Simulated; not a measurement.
# MnPbBr3: a trial structure relaxed, part 2 of 2

Aim: relax MnPbBr3 from this start, cubic perovskite type (Pm-3m, No. 221), and see where it ends.

DFT PBE, scalar-relativistic, plane waves, PAW. The steps go on from the part before.

## 4. Full relaxation

input.yaml

```yaml
crystal:
  lattice:
    - [5.8781868421, 0.0, 0.0]
    - [0.0, 5.8781868421, 0.0]
    - [0.0, 0.0, 5.8781868421]
  atoms:
    - { symbol: Mn, position: [0.0, 0.0, 0.0], spin: 6.22 }
    - { symbol: Pb, position: [0.5, 0.5, 0.5] }
    - { symbol: Br, position: [0.0, 0.5, 0.5] }
    - { symbol: Br, position: [0.5, 0.0, 0.5] }
    - { symbol: Br, position: [0.5, 0.5, 0.0] }
basis:
  ecutwfc: 420
kpoints:
  mp_grid: { grid: [6, 6, 6] }
hamiltonian:
  xc: pbe
scf:
  occupations: { method: gaussian, width: 0.1 }
output:
  forces: true
  stress: true
  eigenvalues: true
  populations: true
magnetization:
  spin_polarized: true
relax:
  adjacent_minimum: "off"
  f_tol: 0.01
  max_steps: 80
  cell: { stress_tol: 0.05 }
```

Started as:

```sh
$ dft run input.yaml --threads 1 --pin off --max-ram 2560MiB --backend cpu --events-out ev --progress --plain --runs-dir out
```

Standard output, cut to the lines that bear on the results:

```text
Warning: where an SCF of this run starts from atoms to list the orders of its open shells, Mn (site 0, from 0) starts with 5.00 μB on its 3d shell, in the place of the 6.22 μB that the deck gives it: its open shells can hold no more by Hund's first rule. To start from spheres of the given [...]
Warning: RAYON_NUM_THREADS=1 ignored (pool sized by the plan → 1); use --threads N
[...]
Pseudopotentials: kind: paw
Pseudopotential: Mn, paw, valence charge 15, recommended cutoff 420 eV (normal), Mn.paw
Pseudopotential: Pb, paw, valence charge 14, recommended cutoff 420 eV (normal), Pb.paw
Pseudopotential: Br, paw, valence charge 7, recommended cutoff 420 eV (normal), Br.paw
Functional definition: PBE
[...]
Crystal: 5 atoms, lattice volume = 203.109 Å³
Basis set: ecut = 420 eV, 3911 PW (Γ), exchange–correlation on 80×80×80 points (8 copies of the dense FFT grid, shifted against one another)
Bands: 34, of which v1, the nominal top of the filled ones, is band 25 counted from 1 (24 counted from 0)
Symmetry: 48 space group operations
[...]
        0.000000       0.000000       0.003323
  P = ⅓ Tr σ = 0.0033 GPa (0.033 kbar)
--- Band table (eV; the first three rows and the last of 40) ---
[...]
--- Relaxed structure (3 steps of the walk, 3 accepted, 1 SCFs on fresh bases) ---
  F+E_penalty+E_count = -24155.34143010 eV   max|allowed force component| = 6.995e-30 eV/Å   (the final SCF, on the basis selected at the relaxed cell)
  cell:  # Å, volume = 206.5397 Å³
    - [5.91109367977643, 5.1307977424691205e-34, -2.5679065925163143e-34]
    - [7.698704334985435e-34, 5.91109367977643, 0.0]
    - [-1.2839532962581572e-34, 0.0, 5.91109367977643]
  atoms:
    - { symbol: Mn, position: [1.9112341356348437e-36, -1.3651672374205517e-37, -6.825836194810688e-37] }
    - { symbol: Pb, position: [0.5, 0.5, 0.5] }
    - { symbol: Br, position: [-3.549434820841458e-36, 0.5, 0.5] }
    - { symbol: Br, position: [0.5, 1.0580046103915314e-36, 0.5] }
    - { symbol: Br, position: [0.5, 0.5, -1.5894931730918288e-47] }
--- Löwdin populations: 5 sites ---
  site symbol       q [e]    m [muB]
     0     Mn     14.1469     5.8237
     1     Pb     13.4767    -0.0022
     2     Br      7.4045     0.0436
     3     Br      7.4045     0.0436
     4     Br      7.4045     0.0436
  spilling = 0.003258 (of n_electrons = 50.000000)
```

It took 1.9 min on 1 thread of Intel Xeon Platinum 8259CL at 2.50GHz (Skylake/Cascade Lake), shared host; peak memory 0.65 GiB.

Step by step:

| step | E - E(step 1) (eV/cell) | largest force component (eV/Å) | pressure (GPa) | volume (Å³) |
| --- | --- | --- | --- | --- |
| 1 | 0.0000 | 0.0000 | 0.33 | 203.11 |
| 2 | -0.0025 | 0.0000 | 0.16 | 204.90 |
| 3 | -0.0032 | 0.0000 | 0.00 | 206.54 |
| 4 | -0.0035 | 0.0000 | 0.00 | 206.54 |

Step 1 is the start. Step 4 repeats the geometry before it on a plane-wave basis chosen anew for that cell, so its energy need not be comparable with the rows above.

|  | before | after | change |
| --- | --- | --- | --- |
| a (Å) | 5.878 | 5.911 | +0.6 % |
| b (Å) | 5.878 | 5.911 | +0.6 % |
| c (Å) | 5.878 | 5.911 | +0.6 % |
| volume (Å³/atom) | 40.62 | 41.31 | +1.7 % |
| shortest distance (Å) | 2.939 | 2.956 | +0.6 % |
| space group (0.01 Å) | Pm-3m | Pm-3m | same |

The run keeps the 48 symmetry operations of the start, so it could not have lowered the symmetry.

Site by site:

```csv
atom,moment in the atom's sphere (μB),Löwdin electrons
Mn1,5.67,14.15
Pb2,0.00,13.48
Br3,0.04,7.40
Br4,0.04,7.40
Br5,0.04,7.40
```

The Löwdin counts miss 0.16 of the 50 electrons, which the atomic orbitals do not span, so they are no charges.

## 5. A further run, with the input changed

input.yaml

```yaml
crystal:
  lattice:
    - [5.9110936798, 0.0, 0.0]
    - [0.0, 5.9110936798, 0.0]
    - [0.0, 0.0, 5.9110936798]
  atoms:
    - { symbol: MNx, position: [0.0, 0.0, 0.0], spin: 6.22 }
    - { symbol: Pb, position: [0.5, 0.5, 0.5] }
    - { symbol: Br, position: [0.0, 0.5, 0.5] }
    - { symbol: Br, position: [0.5, 0.0, 0.5] }
    - { symbol: Br, position: [0.5, 0.5, 0.0] }
basis:
  ecutwfc: 420
kpoints:
  mp_grid: { grid: [6, 6, 6] }
hamiltonian:
  xc: pbe
scf:
  occupations: { method: gaussian, width: 0.1 }
  max_iter: 100
output:
  forces: true
  eigenvalues: true
  stress: true
magnetization:
  spin_polarized: true
```

Started as:

```sh
$ dft run input.yaml --threads 1 --pin off --max-ram 2560MiB --backend cpu --events-out ev --progress --plain --runs-dir out
```

Standard output:

```text
Error: YAML parse error: error: line 7 column 17: `MNx` is not an element symbol (H … Og, case-exact)
 --> <input>:7:17
  |
5 |     - [0.0, 0.0, 5.9110936798]
6 |   atoms:
7 |     - { symbol: MNx, position: [0.0, 0.0, 0.0], spin: 6.22 }
  |                 ^ `MNx` is not an element symbol (H … Og, case-exact)
8 |     - { symbol: Pb, position: [0.5, 0.5, 0.5] }
9 |     - { symbol: Br, position: [0.0, 0.5, 0.5] }
  |
```

It took 0.05 s on 1 thread of Intel Xeon Platinum 8259CL at 2.50GHz (Skylake/Cascade Lake), shared host; peak memory 0.025 GiB.

## 6. What went wrong

Nothing was computed: the input was turned down at the start. The line that matters: «line 7 column 17: `MNx` is not an element symbol (H … Og, case-exact)»

One of the atoms is labelled with something that isn't a chemical symbol in the accepted spelling.

The cure: mend the symbol.

## 7. Results

What follows sums up all 2 parts. Changes of volume or cell count from the first structure of part 1.

Formation energies count from the elements, computed with the same settings in runs not shown here.

| quantity | value |
| --- | --- |
| cell | a = 5.911 Å, b = 5.911 Å, c = 5.911 Å, α = 90.00°, β = 90.00°, γ = 90.00° |
| space group | Pm-3m (No. 221) |
| volume | 41.31 Å³/atom |
| gap on the mesh | none (metal) |
| formation energy from the elements | -0.105 eV/atom |
| largest moment | 5.67 μB |

**Reading.** The space group stayed Pm-3m, and from the first guess the volume went from 25.18 to 41.31 Å³/atom. With -0.10 eV/atom it lies under the elements, which doesn't yet make it stable against other compounds of them. Spin-orbit coupling is left out for Pb.
